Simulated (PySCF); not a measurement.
# C2HBrF2: NMR shieldings, spin-spin couplings, relativistic core levels

Aim: compute the NMR shieldings, spin-spin couplings, relativistic core levels of C2HBrF2 (`FC(F)=CBr`).

Programs: PySCF 2.14.0, with routines of our own; each step states its level. All values are computed. Atoms count from 0.

### 1 The starting structure

6 atoms, charge 0, multiplicity 1; geometry from: GFN2-xTB.

### 2 Relaxing the molecule at PBE0-D3(BJ)/def2-SVP

Job settings and geometry (Å):

```
{"job": {"xc": "PBE0", "basis": "def2-SVP", "d3": "d3bj", "grid": 1, "maxiter": 30, "shake": 0.01, "kind": "geom"}, "charge": 0, "multiplicity": 1}
F     -0.752080     1.269830     0.871710
C     -0.628520     0.249380     0.071100
F     -1.809940    -0.107920    -0.450800
C      0.541590    -0.371160    -0.202040
Br     2.144570     0.145050     0.530130
H      0.528550    -1.215190    -0.864770
```

Started as:

```
$ OMP_NUM_THREADS=1 python heavy_run.py task.json out
```

The driver reads the jobs from task.json and runs them one after another.

Standard output:

```text
step   0  E = -2849.51920669  max force = 0.036358
step   1  E = -2849.51852632  max force = 0.014995
step   2  E = -2849.52040236  max force = 0.008872
step   3  E = -2849.52119862  max force = 0.004348
step   4  E = -2849.52122729  max force = 0.002477
step   5  E = -2849.52125759  max force = 0.001105
step   6  E = -2849.52127597  max force = 0.000335
step   7  E = -2849.52127636  max force = 0.000215
optimisation converged
```

Wall time 23 s (1 thread of Arm Neoverse V1, shared host); peak memory 0.39 GiB.

Along the way: (the energy doesn't fall at every step)

```csv
step,energy from step 0 (eV),largest force component (eV/Å)
0,0.0000,1.8696
1,0.0185,0.7711
2,-0.0325,0.4562
3,-0.0542,0.2236
4,-0.0550,0.1274
5,-0.0558,0.0568
6,-0.0563,0.0172
7,-0.0563,0.0111
```

Close pairs (by a distance rule), those that changed most:

| bond | before (Å) | after (Å) | change (Å) |
| --- | --- | --- | --- |
| C1–F2 | 1.340 | 1.309 | -0.032 |
| C3–Br4 | 1.836 | 1.863 | +0.026 |
| C1–C3 | 1.352 | 1.330 | -0.023 |
| C3–H5 | 1.073 | 1.089 | +0.016 |
| F0–C1 | 1.303 | 1.303 | +0.001 |

The final coordinates are the input of the step that follows.

```csv
at the end point,value
point group (found at 0.08 Å tolerance),Cs
"rotational constants (GHz, main isotopes)","10.788, 1.448, 1.277"
dipole moment (D),0.85
```

### 3 NMR shieldings: PBE0/pcJ-2 Br:dyall-v3z (triple-zeta basis), spin–orbit

Job settings and geometry (Å):

```
{"job": {"kind": "hnmr", "xc": "PBE0", "basis": {"default": "pcJ-2", "Br": "dyall-v3z"}, "rel": "so"}, "charge": 0, "multiplicity": 1}
F     -0.344291     1.358648     0.994560
C     -0.541520     0.364179     0.175282
F     -1.805004     0.261583    -0.149336
C      0.396874    -0.457407    -0.285929
Br     2.190970    -0.296401     0.188784
H      0.128424    -1.261841    -0.968861
```

With the program's defaults for keys left out, this is: PBE0/pcJ-2 Br:dyall-v3z GIAO NMR shielding, X2C with spin-orbit coupling, screened-nuclear two-electron part, Gaussian nuclei, gas phase.

Standard output:

```text
spin-free SCF
coarse grid: 30768 points
cycle   1  E = -2882.5054965432  dE =  7.474e-01  |g| = 6.652e-01  |ddm| = 1.843e+00
cycle   2  E = -2882.4345374808  dE =  7.096e-02  |g| = 9.317e-01  |ddm| = 6.109e-01
cycle   3  E = -2882.5708131509  dE = -1.363e-01  |g| = 6.588e-02  |ddm| = 3.783e-01
cycle   4  E = -2882.5714022652  dE = -5.891e-04  |g| = 3.380e-02  |ddm| = 4.897e-02
cycle   5  E = -2882.5715664108  dE = -1.641e-04  |g| = 1.211e-02  |ddm| = 2.311e-02
cycle   6  E = -2882.5715939000  dE = -2.749e-05  |g| = 3.087e-03  |ddm| = 7.132e-03
cycle   7  E = -2882.5715956382  dE = -1.738e-06  |g| = 6.103e-04  |ddm| = 1.728e-03
final grid: 64072 points
cycle   8  E = -2882.5715686304  dE = -6.334e-07  |g| = 4.478e-03  |ddm| = 1.192e-03
cycle   9  E = -2882.5715684941  dE =  1.363e-07  |g| = 1.201e-03  |ddm| = 1.100e-03
cycle  10  E = -2882.5715683026  dE =  1.915e-07  |g| = 1.531e-03  |ddm| = 1.454e-03
cycle  11  E = -2882.5715687311  dE = -4.285e-07  |g| = 1.941e-04  |ddm| = 8.401e-04
cycle  12  E = -2882.5715687379  dE = -6.735e-09  |g| = 1.061e-05  |ddm| = 1.038e-04
converged SCF energy = -2882.5715687379
two-component SCF
cycle   1  E = -2882.5038189385  dE = -2.883e+03  |FDS-SDF| = 2.628e+01
cycle   2  E = -2882.6509988437  dE = -1.472e-01  |FDS-SDF| = 9.685e-02
cycle   3  E = -2882.6511359122  dE = -1.371e-04  |FDS-SDF| = 4.201e-03
cycle   4  E = -2882.6511463748  dE = -1.046e-05  |FDS-SDF| = 1.995e-03
cycle   5  E = -2882.6511477749  dE = -1.400e-06  |FDS-SDF| = 1.022e-03
cycle   6  E = -2882.6511483768  dE = -6.019e-07  |FDS-SDF| = 1.654e-04
cycle   7  E = -2882.6511484002  dE = -2.341e-08  |FDS-SDF| = 9.237e-05
cycle   8  E = -2882.6511484025  dE = -2.373e-09  |FDS-SDF| = 2.082e-05
converged, E = -2882.6511484025

Field gradients (au) and densities at the nuclei (bohr^-3)
atom        Vxx        Vyy        Vzz        centre      nuclear mean
  0 F     -1.1881    -1.5593     2.7475        452.718        452.696
  1 C     -0.1792    -0.2179     0.3972        126.570        126.566
  2 F     -1.2635    -1.5139     2.7774        452.713        452.691
  3 C     -0.1205    -0.1757     0.2962        126.534        126.530
  4 Br    -4.1094    -4.5845     8.6939      44134.186      43494.666
  5 H     -0.1239    -0.1578     0.2817          0.465          0.465
without picture change
  4 Br                           9.0071                     78479.209

Core orbital energies (eV)
atom   shell        mean    spread
  4 Br 1s       -13365.315   0.000
  4 Br 2s        -1754.586   0.000
  4 Br 3s         -247.578   0.000
  4 Br 4s          -22.943   0.000
  4 Br 2p1/2     -1578.248   0.000
  4 Br 2p3/2     -1530.837   0.071
  4 Br 3p1/2      -185.874   0.000
  4 Br 3p3/2      -178.923   0.221
  4 Br 3d3/2       -71.947   0.252
  4 Br 3d5/2       -70.854   0.338

Shielding tensors (ppm)
atom      isotropic    diamagn.    paramagn.     s11        s22        s33       span
  0 F       260.46      465.83     -205.37     204.76     283.44     293.18      88.42
  1 C        15.07      248.49     -233.42     -86.28      51.52      79.97     166.25
  2 F       261.11      465.48     -204.37     200.86     265.09     317.38     116.52
  3 C       117.82      249.69     -131.88      61.47     126.21     165.77     104.29
  4 Br     2623.41     2981.66     -358.25    2266.89    2511.44    3091.90     825.01
  5 H        26.10       29.11       -3.01      20.53      25.63      32.13      11.60
```

Wall time 3.8 min (1 thread of Arm Neoverse V1, shared host); peak memory 1.8 GiB.

Key values:

```csv
quantity,value
energy from spin-orbit coupling,-0.0796 Eh
```

The fields below are evaluated on a grid from the run's orbitals.

Frontier orbitals at PBE0/dyall-v3z+pcJ-2, with the share of their density that lies nearest to each atom:

```csv
orbital,energy (eV),lies on
HOMO,-7.30,"Br4 40 %; C1, C3 about 23 % each; F0, F2 about 6 % each"
LUMO,-0.24,Br4 55 %; C3 26 %; H5 7 %
```

ELF in a plane through or near 6 of the atoms.

Ten even steps from '0' (0.00) to '9' (1.00):
```
0000000000000000000000000000
0000000000000000000000000000
0000000000000000000000000000
0000001344200001110000000000
0000013677520024543100000000
0000146888740158887530000000
0001365347851158348740000000
0013562672641027677410000000
0025772663663333551000000000
0036787324863878334553100000
0025788766724681177886300000
0013566423642353473486300000
0000121003999720378874100000
0000000016999930157651000000
0000000016999830013210000000
0000000002888510000000000000
0000000000244100000000000000
0000000000000000000000000000
0000000000000000000000000000
0000000000000000000000000000
```
The map spans 9.3 Å across and 8.0 Å up, centred on the molecule. Atoms in the plane (x, y in Å): F0 (1.0, 1.4), C1 (0.7, 0.1), F2 (1.7, -0.6), C3 (-0.6, -0.3), Br4 (-2.1, 0.8), H5 (-0.8, -1.4).

log10 of the density (e/Å³) in the same plane.

Ten even steps from ' ' (-4.0) to '@' (1.9):
```
                                                        
            ............      ......                    
        ..::::::::::::::....::::::::::....              
    ....::------==------::----======----::..            
......::----==========------==++++++====--::..          
....::--==++++****++++======++**####**++==::::          
..::--====++**####****++==++**##@@@@##**==--::          
..::--==++**##@@@@%%**++++++**##%%%%**++==--::..        
..::--==++**##@@@@%%**********####****++==----....      
..::--==++****####******######@@@@##****++==--::..      
..::--====++**********##@@##############**++==::::      
....::--====++++++++**##%%********##@@@@##++==--::..    
  ..::::------====++**####**++++****######++==::..      
    ....::::::--====**##**++++====++****++==--::..      
          ....::--==++++++====----========--::..        
              ..::----====----::::::::::::....          
              ....::::----::::............              
                  ............                          
                                                        
                                                        
```
The map spans 9.3 Å across and 8.0 Å up, centred on the molecule. Atoms in the plane (x, y in Å): F0 (1.0, 1.4), C1 (0.7, 0.1), F2 (1.7, -0.6), C3 (-0.6, -0.3), Br4 (-2.1, 0.8), H5 (-0.8, -1.4).

On the surface of density 0.002 e/bohr³ the electrostatic potential runs from -0.33 V near Br4 to 1.55 V near H5.

### 4 Spin-spin couplings: PBE0/pcJ-2 Br:dyall-v3z (triple-zeta basis), spin–orbit

Job settings and geometry (Å):

```
{"job": {"kind": "hj", "xc": "PBE0", "basis": {"default": "pcJ-2", "Br": "dyall-v3z"}, "rel": "so", "atoms": [4]}, "charge": 0, "multiplicity": 1}
F     -0.344291     1.358648     0.994560
C     -0.541520     0.364179     0.175282
F     -1.805004     0.261583    -0.149336
C      0.396874    -0.457407    -0.285929
Br     2.190970    -0.296401     0.188784
H      0.128424    -1.261841    -0.968861
```

Method: PBE0/pcJ-2 Br:dyall-v3z indirect spin-spin coupling, X2C with spin-orbit coupling, screened-nuclear two-electron part, Gaussian nuclei, gas phase.

Standard output:

```text
spin-free SCF
coarse grid: 30768 points
cycle   1  E = -2882.5054965432  dE =  7.474e-01  |g| = 6.652e-01  |ddm| = 1.843e+00
cycle   2  E = -2882.4345374808  dE =  7.096e-02  |g| = 9.317e-01  |ddm| = 6.109e-01
cycle   3  E = -2882.5708131509  dE = -1.363e-01  |g| = 6.588e-02  |ddm| = 3.783e-01
cycle   4  E = -2882.5714022652  dE = -5.891e-04  |g| = 3.380e-02  |ddm| = 4.897e-02
cycle   5  E = -2882.5715664108  dE = -1.641e-04  |g| = 1.211e-02  |ddm| = 2.311e-02
cycle   6  E = -2882.5715939000  dE = -2.749e-05  |g| = 3.087e-03  |ddm| = 7.132e-03
cycle   7  E = -2882.5715956382  dE = -1.738e-06  |g| = 6.103e-04  |ddm| = 1.728e-03
final grid: 64072 points
cycle   8  E = -2882.5715686304  dE = -6.334e-07  |g| = 4.478e-03  |ddm| = 1.192e-03
cycle   9  E = -2882.5715684941  dE =  1.363e-07  |g| = 1.201e-03  |ddm| = 1.100e-03
cycle  10  E = -2882.5715683026  dE =  1.915e-07  |g| = 1.531e-03  |ddm| = 1.454e-03
cycle  11  E = -2882.5715687311  dE = -4.285e-07  |g| = 1.941e-04  |ddm| = 8.401e-04
cycle  12  E = -2882.5715687379  dE = -6.735e-09  |g| = 1.061e-05  |ddm| = 1.038e-04
converged SCF energy = -2882.5715687379
two-component SCF
cycle   1  E = -2882.5038189385  dE = -2.883e+03  |FDS-SDF| = 2.628e+01
cycle   2  E = -2882.6509988437  dE = -1.472e-01  |FDS-SDF| = 9.685e-02
cycle   3  E = -2882.6511359122  dE = -1.371e-04  |FDS-SDF| = 4.201e-03
cycle   4  E = -2882.6511463748  dE = -1.046e-05  |FDS-SDF| = 1.995e-03
cycle   5  E = -2882.6511477749  dE = -1.400e-06  |FDS-SDF| = 1.022e-03
cycle   6  E = -2882.6511483768  dE = -6.019e-07  |FDS-SDF| = 1.654e-04
cycle   7  E = -2882.6511484002  dE = -2.341e-08  |FDS-SDF| = 9.237e-05
cycle   8  E = -2882.6511484025  dE = -2.373e-09  |FDS-SDF| = 2.082e-05
converged, E = -2882.6511484025

Indirect spin-spin couplings
  i        j     bonds      J/Hz   K/1e19 T2/J   anisotropy/Hz
  4  79Br   0  19F    3       17.07        6.01       117.3
  4  79Br   1  13C    2        2.88        3.79       -88.0
  4  79Br   2  19F    3     -133.23      -46.87      -352.9
  4  79Br   3  13C    1     -198.78     -261.72       172.2
  4  79Br   5   1H    2       29.29        9.70        42.6
```

Wall time 2.9 min (1 thread of Arm Neoverse V1, shared host); peak memory 1.4 GiB.

Key values:

```
                       quantity       value
energy from spin-orbit coupling  -0.0796 Eh
```

### 5 Relativistic core levels: PBE0/pcJ-2 Br:dyall-v3z (triple-zeta basis), spin–orbit

Job settings and geometry (Å):

```
{"job": {"kind": "hxps", "xc": "PBE0", "basis": {"default": "pcJ-2", "Br": "dyall-v3z"}, "rel": "so", "holes": [[4, "3d"]]}, "charge": 0, "multiplicity": 1}
F     -0.344291     1.358648     0.994560
C     -0.541520     0.364179     0.175282
F     -1.805004     0.261583    -0.149336
C      0.396874    -0.457407    -0.285929
Br     2.190970    -0.296401     0.188784
H      0.128424    -1.261841    -0.968861
```

Level: PBE0/pcJ-2 Br:dyall-v3z core ionisation, delta-SCF with one localised hole, X2C with spin-orbit coupling, screened-nuclear two-electron part, Gaussian nuclei, gas phase.

Standard output:

```text
spin-free SCF
coarse grid: 30768 points
cycle   1  E = -2882.5054965432  dE =  7.474e-01  |g| = 6.652e-01  |ddm| = 1.843e+00
cycle   2  E = -2882.4345374808  dE =  7.096e-02  |g| = 9.317e-01  |ddm| = 6.109e-01
cycle   3  E = -2882.5708131509  dE = -1.363e-01  |g| = 6.588e-02  |ddm| = 3.783e-01
cycle   4  E = -2882.5714022652  dE = -5.891e-04  |g| = 3.380e-02  |ddm| = 4.897e-02
cycle   5  E = -2882.5715664108  dE = -1.641e-04  |g| = 1.211e-02  |ddm| = 2.311e-02
cycle   6  E = -2882.5715939000  dE = -2.749e-05  |g| = 3.087e-03  |ddm| = 7.132e-03
cycle   7  E = -2882.5715956382  dE = -1.738e-06  |g| = 6.103e-04  |ddm| = 1.728e-03
final grid: 64072 points
cycle   8  E = -2882.5715686304  dE = -6.334e-07  |g| = 4.478e-03  |ddm| = 1.192e-03
cycle   9  E = -2882.5715684941  dE =  1.363e-07  |g| = 1.201e-03  |ddm| = 1.100e-03
cycle  10  E = -2882.5715683026  dE =  1.915e-07  |g| = 1.531e-03  |ddm| = 1.454e-03
cycle  11  E = -2882.5715687311  dE = -4.285e-07  |g| = 1.941e-04  |ddm| = 8.401e-04
cycle  12  E = -2882.5715687379  dE = -6.735e-09  |g| = 1.061e-05  |ddm| = 1.038e-04
converged SCF energy = -2882.5715687379
two-component SCF
cycle   1  E = -2882.5038189385  dE = -2.883e+03  |FDS-SDF| = 2.628e+01
cycle   2  E = -2882.6509988437  dE = -1.472e-01  |FDS-SDF| = 9.685e-02
cycle   3  E = -2882.6511359122  dE = -1.371e-04  |FDS-SDF| = 4.201e-03
cycle   4  E = -2882.6511463748  dE = -1.046e-05  |FDS-SDF| = 1.995e-03
cycle   5  E = -2882.6511477749  dE = -1.400e-06  |FDS-SDF| = 1.022e-03
cycle   6  E = -2882.6511483768  dE = -6.019e-07  |FDS-SDF| = 1.654e-04
cycle   7  E = -2882.6511484002  dE = -2.341e-08  |FDS-SDF| = 9.237e-05
cycle   8  E = -2882.6511484025  dE = -2.373e-09  |FDS-SDF| = 2.082e-05
converged, E = -2882.6511484025

Field gradients (au) and densities at the nuclei (bohr^-3)
atom        Vxx        Vyy        Vzz        centre      nuclear mean
  0 F     -1.1881    -1.5593     2.7475        452.718        452.696
  1 C     -0.1792    -0.2179     0.3972        126.570        126.566
  2 F     -1.2635    -1.5139     2.7774        452.713        452.691
  3 C     -0.1205    -0.1757     0.2962        126.534        126.530
  4 Br    -4.1094    -4.5845     8.6939      44134.186      43494.666
  5 H     -0.1239    -0.1578     0.2817          0.465          0.465
without picture change
  4 Br                           9.0071                     78479.209

Core orbital energies (eV)
atom   shell        mean    spread
  4 Br 1s       -13365.315   0.000
  4 Br 2s        -1754.586   0.000
  4 Br 3s         -247.578   0.000
  4 Br 4s          -22.943   0.000
  4 Br 2p1/2     -1578.248   0.000
  4 Br 2p3/2     -1530.837   0.071
  4 Br 3p1/2      -185.874   0.000
  4 Br 3p3/2      -178.923   0.221
  4 Br 3d3/2       -71.947   0.252
  4 Br 3d5/2       -70.854   0.338

hole in 3d5/2 of atom 4
cycle   1  E = -2879.4738966460  dE = -2.879e+03  |FDS-SDF| = 2.204e+00
cycle   2  E = -2879.5863281981  dE = -1.124e-01  |FDS-SDF| = 2.196e+00
cycle   3  E = -2879.8343687473  dE = -2.480e-01  |FDS-SDF| = 1.358e-01
cycle   4  E = -2879.8360550892  dE = -1.686e-03  |FDS-SDF| = 6.043e-02
cycle   5  E = -2879.8365839009  dE = -5.288e-04  |FDS-SDF| = 1.654e-02
cycle   6  E = -2879.8366231390  dE = -3.924e-05  |FDS-SDF| = 4.606e-03
cycle   7  E = -2879.8366273056  dE = -4.167e-06  |FDS-SDF| = 9.280e-04
cycle   8  E = -2879.8366275630  dE = -2.574e-07  |FDS-SDF| = 3.718e-04
cycle   9  E = -2879.8366276014  dE = -3.844e-08  |FDS-SDF| = 1.770e-04
converged, E = -2879.8366276014

Core binding energies (eV)
atom   line    delta-SCF   -orbital   splitting
  4 Br 3d5/2      76.536      70.85     1.093
```

Wall time 2.1 min (1 thread of Arm Neoverse V1, shared host); peak memory 1.6 GiB.

Key values:

```
                       quantity       value
energy from spin-orbit coupling  -0.0796 Eh
```

### 6 What came out

```
                                                                                         quantity                                                           value
                                                                                      point group                                                              Cs
                                                             rotational constants (main isotopes)                                           10.79, 1.45, 1.28 GHz
energy from spin-orbit coupling (step 3, PBE0/pcJ-2 Br:dyall-v3z (triple-zeta basis), spin–orbit)                                                      -0.0796 Eh
                     shieldings (step 3, PBE0/pcJ-2 Br:dyall-v3z (triple-zeta basis), spin–orbit)  F0 260.5, C1 15.1, F2 261.1, C3 117.8, Br4 2623.4, H5 26.1 ppm
                                                            surface potential, least and greatest                                              -0.33 V and 1.55 V
energy from spin-orbit coupling (step 4, PBE0/pcJ-2 Br:dyall-v3z (triple-zeta basis), spin–orbit)                                                      -0.0796 Eh
       largest reduced coupling (step 4, PBE0/pcJ-2 Br:dyall-v3z (triple-zeta basis), spin–orbit)                       Br4–C3: J = -198.8 Hz, K = -262·10¹⁹ T²/J
       Br4 3d5/2 binding energy (step 5, PBE0/pcJ-2 Br:dyall-v3z (triple-zeta basis), spin–orbit)                                          76.5 eV, 3d3/2 77.6 eV
energy from spin-orbit coupling (step 5, PBE0/pcJ-2 Br:dyall-v3z (triple-zeta basis), spin–orbit)                                                      -0.0796 Eh
```

In words: Over 7 steps the energy fell by 0.056 eV; of the bonded pairs, C1–F2 changed most, 1.340 to 1.309 Å. In step 3, Br4 has the widest tensor, 825 ppm.
